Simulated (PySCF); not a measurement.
# CH₇BClNSi: core binding energies at several levels of theory, part 3 of 4

PySCF 2.14.0. Atoms count from 0.

**8. X-ray photoelectron lines: SCAN, X2C**

The job: settings as JSON, then the geometry in Å.

```
{"job": {"kind": "xps", "basis": "pcX-1"}, "charge": 0, "multiplicity": 1}
N     -1.991448     0.066784     0.013348
B     -0.877208    -0.053996    -0.814921
C      0.430496    -0.796057    -0.334890
Si     1.515760     0.340625     0.668567
Cl     1.864016     2.100521    -0.379654
H     -2.826040     0.564711    -0.264665
H     -2.041534    -0.316379     0.949147
H     -0.937509     0.456855    -1.910718
H      1.021166    -1.168268    -1.186720
H      0.204724    -1.651328     0.328740
H      2.847477    -0.260054     0.972454
H      0.846962     0.712020     1.950246
```

Level: delta-SCF UKS SCAN, pcX-1 on the ionised atom, pcseg-1 elsewhere, spin-free X2C.

The log of the run:

```text
ground state, core basis on atom 0 (N), 123 functions
  cycle   1  E = -873.41903459  |g| = 5.66e-01
  cycle   2  E = -873.34912362  |g| = 7.62e-01
  cycle   3  E = -873.50166095  |g| = 7.59e-02
  cycle   4  E = -873.50281892  |g| = 3.94e-02
  cycle   5  E = -873.50318248  |g| = 9.90e-03
  cycle   6  E = -873.50320825  |g| = 2.62e-03
  cycle   7  E = -873.50320761  |g| = 1.00e-03
  cycle   8  E = -873.50320897  |g| = 2.36e-04
  E(ground) = -873.54457489 Eh
hole in N 1s of atom 0
  cycle   1  E = -857.91691640  |g| = 1.85e+00
  cycle   2  E = -856.57602763  |g| = 2.21e+00
  cycle   3  E = -858.47314845  |g| = 4.91e-01
  cycle   4  E = -858.58517661  |g| = 1.78e-01
  cycle   5  E = -858.60403372  |g| = 5.96e-02
  cycle   6  E = -858.60596990  |g| = 1.49e-02
  cycle   7  E = -858.60610498  |g| = 6.04e-03
  cycle   8  E = -858.60612866  |g| = 1.91e-03
  cycle   9  E = -858.60613135  |g| = 1.27e-03
  cycle  10  E = -858.60613321  |g| = 2.46e-04
  E(ion) = -858.64645013 Eh   <S^2> = 0.7635   hole on atom = 1.000   binding energy = 405.399 eV
ground state, core basis on atom 1 (B), 123 functions
  cycle   1  E = -873.50129492  |g| = 3.40e-02
  cycle   2  E = -873.50092972  |g| = 4.85e-02
  cycle   3  E = -873.50147351  |g| = 7.55e-03
  cycle   4  E = -873.50148392  |g| = 2.39e-03
  cycle   5  E = -873.50148638  |g| = 3.07e-04
  E(ground) = -873.54597122 Eh
hole in B 1s of atom 1
  cycle   1  E = -865.90551111  |g| = 1.17e+00
  cycle   2  E = -863.94805870  |g| = 1.83e+00
  cycle   3  E = -866.11179441  |g| = 5.28e-01
  cycle   4  E = -866.25971277  |g| = 3.12e-01
  cycle   5  E = -866.29561918  |g| = 1.64e-01
  cycle   6  E = -866.30791836  |g| = 5.07e-02
  cycle   7  E = -866.30946027  |g| = 1.72e-02
  cycle   8  E = -866.30969811  |g| = 7.39e-03
  cycle   9  E = -866.30978301  |g| = 5.04e-03
  cycle  10  E = -866.30983838  |g| = 2.85e-03
  cycle  11  E = -866.30986950  |g| = 1.29e-03
  cycle  12  E = -866.30987143  |g| = 6.11e-04
  cycle  13  E = -866.30987075  |g| = 2.17e-04
  E(ion) = -866.35471258 Eh   <S^2> = 0.8111   hole on atom = 1.000   binding energy = 195.684 eV
ground state, core basis on atom 2 (C), 123 functions
  cycle   1  E = -873.50156660  |g| = 3.11e-02
  cycle   2  E = -873.50138478  |g| = 3.82e-02
  cycle   3  E = -873.50174184  |g| = 5.56e-03
  cycle   4  E = -873.50174502  |g| = 3.92e-03
  cycle   5  E = -873.50175117  |g| = 6.19e-04
  cycle   6  E = -873.50175219  |g| = 9.69e-05
  E(ground) = -873.54542374 Eh
hole in C 1s of atom 2
  cycle   1  E = -862.27627323  |g| = 1.51e+00
  cycle   2  E = -861.57821205  |g| = 1.80e+00
  cycle   3  E = -862.78131273  |g| = 3.83e-01
  cycle   4  E = -862.81847346  |g| = 2.41e-01
  cycle   5  E = -862.84723534  |g| = 5.68e-02
  cycle   6  E = -862.84858409  |g| = 1.79e-02
  cycle   7  E = -862.84877929  |g| = 3.71e-03
  cycle   8  E = -862.84879160  |g| = 1.30e-03
  cycle   9  E = -862.84879149  |g| = 4.94e-04
  E(ion) = -862.89046927 Eh   <S^2> = 0.7664   hole on atom = 1.000   binding energy = 289.936 eV
ground state, core basis on atom 3 (Si), 135 functions
  cycle   1  E = -873.59939727  |g| = 1.84e-01
  cycle   2  E = -873.59915609  |g| = 5.43e-02
  cycle   3  E = -873.59895027  |g| = 5.55e-02
  cycle   4  E = -873.59978948  |g| = 8.88e-03
  cycle   5  E = -873.59980043  |g| = 3.52e-03
  cycle   6  E = -873.59980419  |g| = 2.01e-04
  E(ground) = -873.60126575 Eh
hole in Si 1s of atom 3
  cycle   1  E = -804.64148826  |g| = 4.35e+00
  cycle   2  E = -804.56671788  |g| = 2.20e+00
  cycle   3  E = -805.14564704  |g| = 9.15e-01
  cycle   4  E = -805.63548373  |g| = 3.25e-01
  cycle   5  E = -805.69316054  |g| = 1.12e-01
  cycle   6  E = -805.69836333  |g| = 5.81e-02
  cycle   7  E = -805.69996086  |g| = 1.54e-02
  cycle   8  E = -805.70011451  |g| = 3.88e-03
  cycle   9  E = -805.70012296  |g| = 1.52e-03
  cycle  10  E = -805.70012478  |g| = 4.99e-04
  E(ion) = -805.70806717 Eh   <S^2> = 0.7524   hole on atom = 1.000   binding energy = 1847.468 eV
hole in Si 2p of atom 3
  cycle   1  E = -869.29779112  |g| = 1.23e+00
  cycle   2  E = -869.02125814  |g| = 1.21e+00
  cycle   3  E = -869.53915700  |g| = 3.53e-01
  cycle   4  E = -869.61698103  |g| = 9.72e-02
  cycle   5  E = -869.62135649  |g| = 4.84e-02
  cycle   6  E = -869.62250134  |g| = 1.48e-02
  cycle   7  E = -869.62261719  |g| = 3.45e-03
  cycle   8  E = -869.62262516  |g| = 9.06e-04
  cycle   9  E = -869.62262625  |g| = 3.25e-04
  E(ion) = -869.63353751 Eh   <S^2> = 0.7518   hole on atom = 1.002   binding energy = 107.967 eV
  2p3/2 = 107.694 eV   2p1/2 = 108.319 eV
ground state, core basis on atom 4 (Cl), 135 functions
  cycle   1  E = -873.68314470  |g| = 3.14e-01
  cycle   2  E = -873.68310209  |g| = 4.69e-02
  cycle   3  E = -873.68283980  |g| = 5.47e-02
  cycle   4  E = -873.68371980  |g| = 7.37e-03
  cycle   5  E = -873.68372485  |g| = 2.89e-03
  cycle   6  E = -873.68372547  |g| = 6.53e-04
  cycle   7  E = -873.68372949  |g| = 1.27e-04
  E(ground) = -873.71103164 Eh
hole in Cl 1s of atom 4
  cycle   1  E = -768.49604281  |g| = 5.47e+00
  cycle   2  E = -769.15391771  |g| = 2.05e+00
  cycle   3  E = -769.59807990  |g| = 5.85e-01
  cycle   4  E = -769.71889562  |g| = 1.94e-01
  cycle   5  E = -769.73582106  |g| = 8.07e-02
  cycle   6  E = -769.73865809  |g| = 2.51e-02
  cycle   7  E = -769.73880287  |g| = 1.70e-02
  cycle   8  E = -769.73894821  |g| = 3.26e-03
  cycle   9  E = -769.73895372  |g| = 7.02e-04
  cycle  10  E = -769.73895416  |g| = 1.45e-04
  E(ion) = -769.77481093 Eh   <S^2> = 0.7520   hole on atom = 1.000   binding energy = 2828.249 eV
hole in Cl 2p of atom 4
  cycle   1  E = -865.63114744  |g| = 1.70e+00
  cycle   2  E = -865.76228616  |g| = 1.15e+00
  cycle   3  E = -866.07660558  |g| = 1.64e-01
  cycle   4  E = -866.08557440  |g| = 1.09e-01
  cycle   5  E = -866.09191585  |g| = 2.75e-02
  cycle   6  E = -866.09225653  |g| = 1.01e-02
  cycle   7  E = -866.09230103  |g| = 3.75e-03
  cycle   8  E = -866.09230969  |g| = 7.97e-04
  cycle   9  E = -866.09230933  |g| = 2.19e-04
  E(ion) = -866.12849151 Eh   <S^2> = 0.7514   hole on atom = 1.001   binding energy = 206.331 eV
  2p3/2 = 205.738 eV   2p1/2 = 207.380 eV
```

It took 32 s on 1 thread of Arm Neoverse V1, shared host; peak memory 0.49 GiB.

Binding energies by hole, beside the orbital energy of the ground state; the difference holds orbital relaxation and, for a density functional, its self-interaction error:

```
       hole  stands for                   environment  ΔSCF (eV; 2p as the shell's mean)  −ε (eV)   ⟨S²⟩
  N1s on N0          N0     nitrogen bonded to B, 2 H                             405.40    386.0  0.764
  B1s on B1          B1       boron bonded to C, N, H                             195.68    179.7  0.811
  C1s on C2          C2    sp3 CH2 bonded to B and Si                             289.94    273.1  0.766
Si1s on Si3         Si3  silicon bonded to C, Cl, 2 H                            1847.47   1794.3  0.752
Si2p on Si3         Si3  silicon bonded to C, Cl, 2 H                             107.90     97.1  0.752
Cl1s on Cl4         Cl4         chlorine bonded to Si                            2828.25   2763.4  0.752
Cl2p on Cl4         Cl4         chlorine bonded to Si                             206.29    193.1  0.751
```

With the spin-orbit splitting: Si3 2p3/2 107.69, 2p1/2 108.32 eV; Cl4 2p3/2 205.74, 2p1/2 207.38 eV. The table gives each 2p level as the mean over the whole 2p shell (two parts 2p3/2, one part 2p1/2), which differs a little from the single hole in the log.

**9. Core-electron binding energies: SCAN, X2C**

The job, as its differences from that of step 8:

```diff
@@ -1,2 +1,2 @@
-{"job": {"kind": "xps", "basis": "pcX-1"}, "charge": 0, "multiplicity": 1}
+{"job": {"kind": "xps", "basis": "def2-TZVP"}, "charge": 0, "multiplicity": 1}
 N     -1.991448     0.066784     0.013348
```

Level: delta-SCF UKS SCAN, def2-TZVP on the ionised atom, pcseg-1 elsewhere, spin-free X2C.

The log of the run:

```text
ground state, core basis on atom 0 (N), 130 functions
  cycle   1  E = -873.44362540  |g| = 5.81e-01
  cycle   2  E = -873.36244680  |g| = 8.02e-01
  cycle   3  E = -873.53005738  |g| = 8.41e-02
  cycle   4  E = -873.53153546  |g| = 4.00e-02
  cycle   5  E = -873.53191818  |g| = 9.25e-03
  cycle   6  E = -873.53194020  |g| = 2.47e-03
  cycle   7  E = -873.53194256  |g| = 9.00e-04
  cycle   8  E = -873.53194465  |g| = 2.33e-04
  E(ground) = -873.57388755 Eh
hole in N 1s of atom 0
  cycle   1  E = -857.94341816  |g| = 1.80e+00
  cycle   2  E = -856.51448401  |g| = 2.08e+00
  cycle   3  E = -858.45069494  |g| = 5.39e-01
  cycle   4  E = -858.59872031  |g| = 1.73e-01
  cycle   5  E = -858.61597527  |g| = 6.50e-02
  cycle   6  E = -858.61826946  |g| = 1.59e-02
  cycle   7  E = -858.61842009  |g| = 6.57e-03
  cycle   8  E = -858.61844915  |g| = 2.08e-03
  cycle   9  E = -858.61845093  |g| = 1.32e-03
  cycle  10  E = -858.61845184  |g| = 2.53e-04
  E(ion) = -858.65892184 Eh   <S^2> = 0.7630   hole on atom = 1.000   binding energy = 405.857 eV
ground state, core basis on atom 1 (B), 130 functions
  cycle   1  E = -873.51554832  |g| = 2.78e-02
  cycle   2  E = -873.51550408  |g| = 2.55e-02
  cycle   3  E = -873.51567505  |g| = 4.95e-03
  cycle   4  E = -873.51568159  |g| = 2.47e-03
  cycle   5  E = -873.51568249  |g| = 2.70e-04
  E(ground) = -873.56024488 Eh
hole in B 1s of atom 1
  cycle   1  E = -865.91676174  |g| = 1.15e+00
  cycle   2  E = -863.99112333  |g| = 1.71e+00
  cycle   3  E = -866.08154419  |g| = 5.65e-01
  cycle   4  E = -866.26537395  |g| = 2.88e-01
  cycle   5  E = -866.29462493  |g| = 1.71e-01
  cycle   6  E = -866.30849546  |g| = 5.54e-02
  cycle   7  E = -866.31034592  |g| = 1.64e-02
  cycle   8  E = -866.31056484  |g| = 6.62e-03
  cycle   9  E = -866.31065015  |g| = 4.77e-03
  cycle  10  E = -866.31071369  |g| = 2.56e-03
  cycle  11  E = -866.31073907  |g| = 1.11e-03
  cycle  12  E = -866.31074322  |g| = 5.02e-04
  cycle  13  E = -866.31074323  |g| = 1.59e-04
  E(ion) = -866.35623257 Eh   <S^2> = 0.8038   hole on atom = 1.000   binding energy = 196.031 eV
ground state, core basis on atom 2 (C), 130 functions
  cycle   1  E = -873.52086310  |g| = 1.50e-02
  cycle   2  E = -873.52082583  |g| = 1.82e-02
  cycle   3  E = -873.52091345  |g| = 3.32e-03
  cycle   4  E = -873.52091678  |g| = 1.87e-03
  cycle   5  E = -873.52091349  |g| = 3.39e-04
  E(ground) = -873.56478619 Eh
hole in C 1s of atom 2
  cycle   1  E = -862.29412039  |g| = 1.47e+00
  cycle   2  E = -861.62215792  |g| = 1.66e+00
  cycle   3  E = -862.76189127  |g| = 4.30e-01
  cycle   4  E = -862.82173442  |g| = 2.45e-01
  cycle   5  E = -862.85162534  |g| = 5.25e-02
  cycle   6  E = -862.85279294  |g| = 1.87e-02
  cycle   7  E = -862.85300454  |g| = 3.61e-03
  cycle   8  E = -862.85301506  |g| = 1.48e-03
  cycle   9  E = -862.85301622  |g| = 4.56e-04
  E(ion) = -862.89463668 Eh   <S^2> = 0.7653   hole on atom = 1.000   binding energy = 290.350 eV
ground state, core basis on atom 3 (Si), 132 functions
  cycle   1  E = -873.55195285  |g| = 5.25e-02
  cycle   2  E = -873.55155502  |g| = 5.84e-02
  cycle   3  E = -873.55241729  |g| = 1.02e-02
  cycle   4  E = -873.55244715  |g| = 2.96e-03
  cycle   5  E = -873.55244924  |g| = 8.59e-04
  cycle   6  E = -873.55244816  |g| = 2.65e-04
  E(ground) = -873.55482719 Eh
hole in Si 1s of atom 3
  cycle   1  E = -804.57781126  |g| = 2.95e+00
  cycle   2  E = -804.00679667  |g| = 2.00e+00
  cycle   3  E = -804.79834251  |g| = 1.03e+00
  cycle   4  E = -805.48989442  |g| = 2.24e-01
  cycle   5  E = -805.50364141  |g| = 1.47e-01
  cycle   6  E = -805.51507075  |g| = 3.98e-02
  cycle   7  E = -805.51592930  |g| = 1.00e-02
  cycle   8  E = -805.51599251  |g| = 4.34e-03
  cycle   9  E = -805.51600559  |g| = 1.63e-03
  cycle  10  E = -805.51600622  |g| = 7.85e-04
  cycle  11  E = -805.51600698  |g| = 3.01e-04
  E(ion) = -805.52451556 Eh   <S^2> = 0.7522   hole on atom = 1.000   binding energy = 1851.199 eV
hole in Si 2p of atom 3
  cycle   1  E = -869.25303022  |g| = 1.19e+00
  cycle   2  E = -868.88443071  |g| = 1.22e+00
  cycle   3  E = -869.46272977  |g| = 4.07e-01
  cycle   4  E = -869.56850640  |g| = 9.63e-02
  cycle   5  E = -869.57249443  |g| = 5.17e-02
  cycle   6  E = -869.57380037  |g| = 1.65e-02
  cycle   7  E = -869.57394792  |g| = 3.07e-03
  cycle   8  E = -869.57395395  |g| = 9.75e-04
  cycle   9  E = -869.57395456  |g| = 3.80e-04
  E(ion) = -869.58662686 Eh   <S^2> = 0.7516   hole on atom = 1.003   binding energy = 107.980 eV
  2p3/2 = 107.715 eV   2p1/2 = 108.330 eV
ground state, core basis on atom 4 (Cl), 132 functions
  cycle   1  E = -873.53176317  |g| = 4.31e-02
  cycle   2  E = -873.53162396  |g| = 3.89e-02
  cycle   3  E = -873.53203084  |g| = 1.07e-02
  cycle   4  E = -873.53206188  |g| = 2.62e-03
  cycle   5  E = -873.53206174  |g| = 4.68e-04
  E(ground) = -873.55845297 Eh
hole in Cl 1s of atom 4
  cycle   1  E = -768.33548824  |g| = 3.72e+00
  cycle   2  E = -768.42522828  |g| = 1.83e+00
  cycle   3  E = -769.08830367  |g| = 7.83e-01
  cycle   4  E = -769.39753493  |g| = 2.73e-01
  cycle   5  E = -769.42159247  |g| = 1.43e-01
  cycle   6  E = -769.43133970  |g| = 3.23e-02
  cycle   7  E = -769.43186944  |g| = 9.19e-03
  cycle   8  E = -769.43191549  |g| = 1.62e-03
  cycle   9  E = -769.43191964  |g| = 4.80e-04
  E(ion) = -769.46988860 Eh   <S^2> = 0.7517   hole on atom = 1.000   binding energy = 2832.394 eV
hole in Cl 2p of atom 4
  cycle   1  E = -865.47084806  |g| = 1.62e+00
  cycle   2  E = -865.36722619  |g| = 1.20e+00
  cycle   3  E = -865.84979897  |g| = 3.52e-01
  cycle   4  E = -865.90777272  |g| = 1.82e-01
  cycle   5  E = -865.92170363  |g| = 5.95e-02
  cycle   6  E = -865.92337873  |g| = 2.21e-02
  cycle   7  E = -865.92363868  |g| = 3.53e-03
  cycle   8  E = -865.92364680  |g| = 1.05e-03
  cycle   9  E = -865.92364429  |g| = 3.19e-04
  E(ion) = -865.95932469 Eh   <S^2> = 0.7513   hole on atom = 1.001   binding energy = 206.783 eV
  2p3/2 = 206.206 eV   2p1/2 = 207.827 eV
```

It took 35 s on 1 thread of Arm Neoverse V1, shared host; peak memory 0.49 GiB.

Binding energies by hole, beside the orbital energy of the ground state; the difference holds orbital relaxation and, for a density functional, its self-interaction error:

```
       hole  stands for                   environment  ΔSCF (eV; 2p as the shell's mean)  −ε (eV)   ⟨S²⟩
  N1s on N0          N0     nitrogen bonded to B, 2 H                             405.86    386.0  0.763
  B1s on B1          B1       boron bonded to C, N, H                             196.03    179.8  0.804
  C1s on C2          C2    sp3 CH2 bonded to B and Si                             290.35    273.1  0.765
Si1s on Si3         Si3  silicon bonded to C, Cl, 2 H                            1851.20   1795.1  0.752
Si2p on Si3         Si3  silicon bonded to C, Cl, 2 H                             107.92     97.0  0.752
Cl1s on Cl4         Cl4         chlorine bonded to Si                            2832.39   2764.0  0.752
Cl2p on Cl4         Cl4         chlorine bonded to Si                             206.75    193.3  0.751
```

With the spin-orbit splitting: Si3 2p3/2 107.72, 2p1/2 108.33 eV; Cl4 2p3/2 206.21, 2p1/2 207.83 eV. The table gives each 2p level as the mean over the whole 2p shell (two parts 2p3/2, one part 2p1/2), which differs a little from the single hole in the log.

(Continued in part 4 of 4.)
